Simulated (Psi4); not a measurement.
# HF/def2-SVP (density fitting, core potential) run of InHClF (SMILES [F][InH][Cl])

What is the electrostatic solvation energy at fixed shape (ddCOSMO, dimethylsulfoxide) of InHClF at HF/def2-SVP (density fitting, core potential)? 

Program for the calculation: Psi4 1.11.

3 further runs of the same task are left out: 2 that didn't finish, 1 set aside as unsound or not needed.

## (1) Starting point

The species is InHClF (4 atoms), meant as a singlet with charge 0. SMILES: `[F][InH][Cl]`. Geometry: relaxed at PBE0-D4/def2-TZVP.

Bond lengths: F1–In2 1.939 Å, In2–Cl3 2.305 Å, In2–H4 1.688 Å. Angles: F1–In2–Cl3 109.3°, F1–In2–H4 121.8°, Cl3–In2–H4 128.9°.

## (2) A single-point energy at HF/def2-SVP (density fitting, core potential)

The input, job.in:

```
memory 1600 mb

molecule geom {
  0 1
  F     -1.569200    -0.190500     0.987800
  In    -0.021100     0.130300    -0.135600
  Cl     1.671100    -1.313100     0.468200
  H     -0.025300     1.312800    -1.340700
  units angstrom
  symmetry c1
}

set basis def2-SVP

energy("scf")
print_variables()
```

Run with:

```bash
$ psi4 -n 1 job.in job.out
```

job.out:

```text
[...]
    !!!  WARNING: ECP capability is in beta. Please check occupations closely.  !!!
[...]
  Running in c1 symmetry.
[...]
  Nuclear repulsion =  167.456036724742745
[...]
  Multiplicity = 1
[...]
  Nalpha       = 24
  Nbeta        = 24
[...]
    Number of basis functions: 63
[...]
   @DF-RHF iter   1:  -748.48721757055591   -1.64446e+00   7.08988e-03 ADIIS/DIIS
[...]
   @DF-RHF iter   8:  -748.56919955954004   -3.68011e-08   4.63607e-07 DIIS
[...]
    Orbital Energies [Eh]
    ---------------------
    Doubly Occupied:
       1A   -104.778893     2A    -26.209001     3A    -10.541287
       4A     -8.015716     5A     -8.013462     6A     -8.013264
       7A     -5.441908     8A     -3.703961     9A     -3.697586
      10A     -3.694786    11A     -1.461167    12A     -1.116429
      13A     -1.088533    14A     -1.087131    15A     -1.084836
      16A     -1.081399    17A     -1.031790    18A     -0.620713
      19A     -0.579120    20A     -0.573742    21A     -0.528367
      22A     -0.475037    23A     -0.459524    24A     -0.450565
[...]
  @DF-RHF Final Energy:  -748.56919955954004
   => Energetics <=
    Nuclear Repulsion Energy =            167.4560367247427450
    One-Electron Energy =               -1444.5539801047839319
    Two-Electron Energy =                 528.5287438205011767
    Total Energy =                       -748.5691995595400385
[...]
 Multipole Moments:
 ------------------------------------------------------------------------------------
     Multipole            Electronic (a.u.)      Nuclear  (a.u.)        Total (a.u.)
 ------------------------------------------------------------------------------------
 L = 1.  Multiply by 2.5417464519 to convert [e a0] to [Debye]
 Dipole X            :        -11.8523141           12.1355868            0.2832727
 Dipole Y            :         20.8445675          -20.0226066            0.8219609
 Dipole Z            :        -15.1897452           14.2048263           -0.9849190
 Magnitude           :                                                    1.3137460
[...]
```

Run time: 1.3 s. Hardware: 1 thread of INTEL XEON PLATINUM 8581C at 2.30GHz (Emerald Rapids), shared host; peak memory 0.2 GiB.

## (3) A single-point energy at HF/def2-SVP (density fitting, core potential, ddCOSMO dimethylsulfoxide)

The input, job.json:

```json
{
 "schema_name": "qcschema_input",
 "schema_version": 1,
 "molecule": {
  "schema_name": "qcschema_molecule",
  "schema_version": 2,
  "symbols": ["F", "In", "Cl", "H"],
  "geometry": [-2.96535823, -0.35999283, 1.86667147, -0.03987322, 0.24623131, -0.25624686, 3.15792133, -2.48139937, 0.88476977, -0.04781007, 2.48083246, -2.53355582],
  "molecular_charge": 0,
  "molecular_multiplicity": 1,
  "fix_symmetry": "c1"
 },
 "driver": "energy",
 "model": {
  "method": "scf",
  "basis": "def2-SVP"
 },
 "keywords": {
  "ddx": true,
  "ddx_model": "cosmo",
  "ddx_solvent": "dimethylsulfoxide",
  "ddx_radii_set": "uff"
 }
}
```

Run with:

```bash
$ psi4 --qcschema job.json -n 1 --memory 1600MB
```

stdout:

```text
[...]
    !!!  WARNING: ECP capability is in beta. Please check occupations closely.  !!!
[...]
  Running in c1 symmetry.
[...]
  Nuclear repulsion =  167.456036904873912
[...]
  Multiplicity = 1
[...]
  Nalpha       = 24
  Nbeta        = 24
[...]
    Number of basis functions: 63
[...]
   @DF-RHF iter   1:  -748.51184656465534   -1.66705e+00   7.00373e-03 ADIIS/DIIS
[...]
   @DF-RHF iter   8:  -748.58624136770413   -2.32806e-08   3.67152e-07 DIIS
[...]
    Orbital Energies [Eh]
    ---------------------
    Doubly Occupied:
       1A   -104.772965     2A    -26.211725     3A    -10.535683
       4A     -8.010197     5A     -8.007972     6A     -8.007862
       7A     -5.425971     8A     -3.687406     9A     -3.682145
      10A     -3.679230    11A     -1.466051    12A     -1.105422
      13A     -1.072302    14A     -1.071200    15A     -1.068432
      16A     -1.066949    17A     -1.024030    18A     -0.620691
      19A     -0.584222    20A     -0.579740    21A     -0.520506
      22A     -0.466758    23A     -0.456798    24A     -0.444928
[...]
  @DF-RHF Final Energy:  -748.58624136770413
   => Energetics <=
    Nuclear Repulsion Energy =            167.4560369048739119
    One-Electron Energy =               -1444.5368580656254380
    Two-Electron Energy =                 528.5132504154032631
    DD Solvation Energy =                 -0.0186706223557947
    Total Energy =                       -748.5862413677041332
[...]
 Multipole Moments:
 ------------------------------------------------------------------------------------
     Multipole            Electronic (a.u.)      Nuclear  (a.u.)        Total (a.u.)
 ------------------------------------------------------------------------------------
 L = 1.  Multiply by 2.5417464519 to convert [e a0] to [Debye]
 Dipole X            :        -11.8810506           12.1355869            0.2545363
 Dipole Y            :         21.0127518          -20.0226065            0.9901453
 Dipole Z            :        -15.3471217           14.2048262           -1.1422955
 Magnitude           :                                                    1.5329760
[...]
```

The result, in JSON:

```text
{
 "driver": "energy",
 "model": {
  "method": "scf",
  "basis": "def2-SVP"
 },
 "success": true,
 "return_result": -748.5862413677041,
 "properties": {
  "calcinfo_nbasis": 63,
  "calcinfo_nmo": 63,
  "calcinfo_nalpha": 24,
  "calcinfo_nbeta": 24,
  "calcinfo_natom": 4,
  "nuclear_repulsion_energy": 354.2837205555755,
  "return_energy": -748.5862413677041,
  "scf_one_electron_energy": -1444.5368580656254,
  "scf_two_electron_energy": 528.5132504154033,
  "scf_dipole_moment": [0.254536311355432, 0.990145289193034, -1.1422954546655397],
  "scf_total_energy": -748.5862413677041,
  "scf_iterations": 8
 }
}
```

It took 2.5 s on 1 thread of INTEL XEON PLATINUM 8581C at 2.30GHz (Emerald Rapids), shared host; peak memory 0.22 GiB.

## (4) Outcome

Level: HF/def2-SVP (density fitting, core potential).

| quantity | value |
| --- | --- |
| gas phase: total energy | -748.56920 Eh |
| gas phase: dipole moment | 3.34 D |
| gas phase: HOMO energy | -12.26 eV |
| gas phase: LUMO energy | 0.82 eV |
| gas phase: HOMO–LUMO gap | 13.08 eV |
| ddCOSMO, dimethylsulfoxide: total energy | -748.58624 Eh |
| ddCOSMO, dimethylsulfoxide: dipole moment | 3.90 D |
| ddCOSMO, dimethylsulfoxide: HOMO energy | -12.11 eV |
| ddCOSMO, dimethylsulfoxide: LUMO energy | 1.76 eV |
| ddCOSMO, dimethylsulfoxide: HOMO–LUMO gap | 13.87 eV |
| ddCOSMO, dimethylsulfoxide: solvent term in the energy | -49.0 kJ/mol |
| energy change from gas to solvent at fixed shape | -0.464 eV |

What this shows: The solvent model (ddCOSMO, dimethylsulfoxide) lowers the energy by 0.46 eV (−44.7 kJ/mol) at the same shape. It holds the electrostatic part alone, without cavity or dispersion terms.
